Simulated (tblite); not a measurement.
# GaF3 (SMILES [F][Ga]([F])[F]) at GFN1-xTB

What is the vertical ionisation energy of GaF3 at GFN1-xTB? 

The results are computed with tblite 0.8.0.

12 further runs of the same task are left out: 12 set aside as unsound or not needed.

## Step 1: Starting point

GaF3: 4 atoms, total charge 0, spin state singlet. As SMILES, `[F][Ga]([F])[F]`. Geometry: a GFN2-xTB relaxation, a rough one for these elements and not checked as a minimum.

Bond lengths: Ga1–F2 1.732 Å, Ga1–F3 1.732 Å, Ga1–F4 1.732 Å. Angles: F2–Ga1–F3 119.9°, F2–Ga1–F4 120.1°, F3–Ga1–F4 120.1°.

## Step 2: Energy and forces at GFN1-xTB

Contents of script.py:

```python
"""GFN1-xTB energy and gradient"""
import json
import numpy as np
from tblite.interface import Calculator

symbols = ["Ga", "F", "F", "F"]
numbers = np.array([31, 9, 9, 9])
positions = np.array([  # bohr
    [-0.001039, -0.001474, -0.000208],
    [3.272420, -0.049700, 0.024831],
    [-1.588825, 2.861291, -0.032503],
    [-1.682555, -2.810117, 0.007880],
])

tb = Calculator("GFN1-xTB", numbers, positions, charge=0, uhf=0)
tb.set("verbosity", 0)
tb.set("accuracy", 0.1)
tb.add("spin-polarization", 1.0)
sp = tb.singlepoint()

print(f"total energy: {sp.get('energy') * 627.5095:.8f} kcal/mol")
eps = np.atleast_2d(sp.get("orbital-energies")) * 27.211386
occ = np.atleast_2d(sp.get("orbital-occupations"))
filled = occ.sum(axis=0) if eps.shape[0] == 1 else occ[0]
homo = np.nonzero(filled > 0.5)[0].max()
print(f"HOMO {eps[0, homo]:.4f} eV")
if homo + 1 < eps.shape[1]:
    print(f"LUMO {eps[0, homo + 1]:.4f} eV, gap {eps[0, homo + 1] - eps[0, homo]:.4f} eV")
mu = sp.get("dipole") * 2.541746
print(f"dipole: {np.linalg.norm(mu):.4f} D, components " + " ".join(f"{c:.4f}" for c in mu))
q = sp.get("charges")
g = sp.get("gradient")
print("atom     charge      dE/dx        dE/dy        dE/dz   (Eh/bohr)")
for i, s in enumerate(symbols):
    print(f"{s:<2}{i + 1:<3} {q[i]:9.4f} {g[i, 0]:12.7f} {g[i, 1]:12.7f} {g[i, 2]:12.7f}")
print(f"gradient norm {np.linalg.norm(g):.6f} Eh/bohr")
out = {k: np.asarray(sp.get(k)).tolist() for k in ("energy", "gradient", "charges", "dipole", "orbital-energies", "orbital-occupations")}
out.update(symbols=symbols, positions=(positions * 0.529177210903).tolist())
json.dump(out, open("results.json", "w"))
```

Started as:

```sh
$ python script.py
```

The program printed:

```text
total energy: -10572.90391682 kcal/mol
HOMO -14.4181 eV
LUMO -8.9763 eV, gap 5.4417 eV
dipole: 0.0108 D, components -0.0063 -0.0087 -0.0011
atom     charge      dE/dx        dE/dy        dE/dz   (Eh/bohr)
Ga1      0.8287   -0.0000909   -0.0001085   -0.0000089
F 2     -0.2763    0.0205992   -0.0002647    0.0001585
F 3     -0.2762   -0.0099468    0.0180194   -0.0002017
F 4     -0.2762   -0.0105615   -0.0176461    0.0000521
gradient norm 0.035652 Eh/bohr
```

Wall time 0.22 s (1 thread of Intel Xeon at 2.70GHz, shared host).

## Step 3: The doublet cation

Contents of start.xyz:

```xyz
4

Ga    -0.000550    -0.000780    -0.000110
F      1.731690    -0.026300     0.013140
F     -0.840770     1.514130    -0.017200
F     -0.890370    -1.487050     0.004170
```

Contents of script.py:

```python
import json
import numpy as np
from tblite.interface import Calculator
from tblite.interface import symbols_to_numbers

symbols = list(map(str, np.loadtxt("start.xyz", skiprows=2, usecols=0, dtype=str, ndmin=1)))
numbers = np.array(symbols_to_numbers(symbols))
positions = np.loadtxt("start.xyz", skiprows=2, usecols=(1, 2, 3), ndmin=2) / 0.5291772

xtb = Calculator("GFN1-xTB", numbers, positions, charge=1, uhf=1)
xtb.set("verbosity", 0)
xtb.set("accuracy", 0.1)
xtb.add("spin-polarization", 1.0)
result = xtb.singlepoint()

print(f"E(total): {result.get('energy'):.8f} Eh")
eps = np.atleast_2d(result.get("orbital-energies")) * 27.211386
occ = np.atleast_2d(result.get("orbital-occupations"))
filled = occ.sum(axis=0) if eps.shape[0] == 1 else occ[0]
homo = np.nonzero(filled > 0.5)[0].max()
print(f"HOMO {eps[0, homo]:.4f} eV")
if homo + 1 < eps.shape[1]:
    print(f"LUMO {eps[0, homo + 1]:.4f} eV, gap {eps[0, homo + 1] - eps[0, homo]:.4f} eV")
mu = result.get("dipole") * 2.541746
print(f"|mu|: {np.linalg.norm(mu):.4f} D, components " + " ".join(f"{c:.4f}" for c in mu))
q = result.get("charges")
g = result.get("gradient")
print("atom     charge      dE/dx        dE/dy        dE/dz   (Eh/bohr)")
for i, s in enumerate(symbols):
    print(f"{s:<2}{i + 1:<3} {q[i]:9.4f} {g[i, 0]:12.7f} {g[i, 1]:12.7f} {g[i, 2]:12.7f}")
print(f"gradient norm {np.linalg.norm(g):.6f} Eh/bohr")
out = {k: np.asarray(result.get(k)).tolist() for k in ("energy", "gradient", "charges", "dipole", "orbital-energies", "orbital-occupations")}
out.update(symbols=symbols, positions=(positions * 0.529177210903).tolist())
json.dump(out, open("results.json", "w"))
```

Started as:

```sh
$ python script.py
```

The program printed:

```text
E(total): -16.17690908 Eh
HOMO -22.9484 eV
LUMO -16.9450 eV, gap 6.0034 eV
|mu|: 0.0072 D, components -0.0040 -0.0059 -0.0011
atom     charge      dE/dx        dE/dy        dE/dz   (Eh/bohr)
Ga1      1.0960   -0.0000363   -0.0000356   -0.0000062
F 2     -0.0320    0.0165119   -0.0002298    0.0001268
F 3     -0.0320   -0.0079915    0.0144375   -0.0001621
F 4     -0.0321   -0.0084841   -0.0141722    0.0000415
gradient norm 0.028599 Eh/bohr
```

Run time: 0.24 s. Hardware: 1 thread of Intel Xeon at 2.70GHz, shared host.

## Step 4: What came out

Level: GFN1-xTB.

```
                                             quantity         value
                           singlet GaF3: total energy  -16.84899 Eh
                          singlet GaF3: dipole moment        0.01 D
                            singlet GaF3: HOMO energy     -14.42 eV
                            singlet GaF3: LUMO energy      -8.98 eV
                          singlet GaF3: HOMO–LUMO gap       5.44 eV
               singlet GaF3: largest force on an atom    1.059 eV/Å
                         doublet cation: total energy  -16.17691 Eh
doublet cation: HOMO energy (as the program lists it)     -22.95 eV
doublet cation: LUMO energy (as the program lists it)     -16.94 eV
             doublet cation: largest force on an atom    0.849 eV/Å
   vertical ionisation energy (to the doublet cation)     18.288 eV
```

The vertical ionisation energy comes to 18.29 eV (422 kcal/mol). The largest force (singlet GaF3) is 1.06 eV/Å: the shape isn't a stationary point for this species at this level. xTB total energies overstate such differences by several eV unless an empirical shift is taken off; none is applied here.
